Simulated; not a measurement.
# ZrS2: the cost of one run

Program: an electronic-structure code. Level of theory: DFT PBE, scalar-relativistic, plane waves, PAW. These are calculated values, not measurements.

1 further run of the same task is left out (it didn't finish).

## (1) The system as given

The structure is trigonal, space group P3m1 (No. 156). Conventional cell: a = 3.631 Å, b = 3.631 Å, c = 17.000 Å, α = 90.00°, β = 90.00°, γ = 120.00°. Zr (site symmetry 3m) has 6 S at 2.46 to 2.59 Å as nearest neighbours. S (site symmetry 3m) is surrounded by 3 Zr at 2.46 Å. Around S (site symmetry 3m) lie 3 Zr at 2.59 Å.

Coordinates:

```
Zr S
1.0
     3.63132    0.00000    0.00000
    -1.81566    3.14481    0.00000
     0.00000    0.00000   17.00000
Zr S
1 2
Direct
  0.00000 0.00000 0.49329
  0.66667 0.33333 0.41725
  0.33333 0.66667 0.58275
```

The cell is invented: species swapped into a sheet modelled on a layer of VS2, with Zr on the V sites. Its size is a rough estimate.

Only a and b are periodic; c spans vacuum, so the box's volume, pressure and space group aren't properties of the sheet.

## (2) The guess as it stands, on a coarse mesh

Input file input.yaml:

```yaml
crystal:
  lattice:
    - [3.63131674, 0.0, 0.0]
    - [-1.81565891, 3.14481349, 0.0]
    - [0.0, 0.0, 17.0]
  atoms:
    - { symbol: Zr, position: [0.0, 0.0, 0.49329045] }
    - { symbol: S, position: [0.66666667, 0.33333333, 0.41724909] }
    - { symbol: S, position: [0.33333333, 0.66666667, 0.58275091] }
  periodic: [true, true, false]
basis:
  ecutwfc: 420
kpoints:
  mp_grid: { grid: [6, 6, 1] }
hamiltonian:
  xc: pbe
scf:
  occupations: { method: gaussian, width: 0.1 }
  lower_state_search: "off"
output:
  forces: true
  stress: true
  eigenvalues: true
```

Run with:

```console
dft run input.yaml --threads 1 --pin off --max-ram 2048MiB --backend cpu --events-out ev --progress --plain --runs-dir out
```

Q: Estimate wall time and peak memory on 1 thread of Arm Neoverse V1, shared host.

About 4.2 s, with a peak of 0.4 GiB.
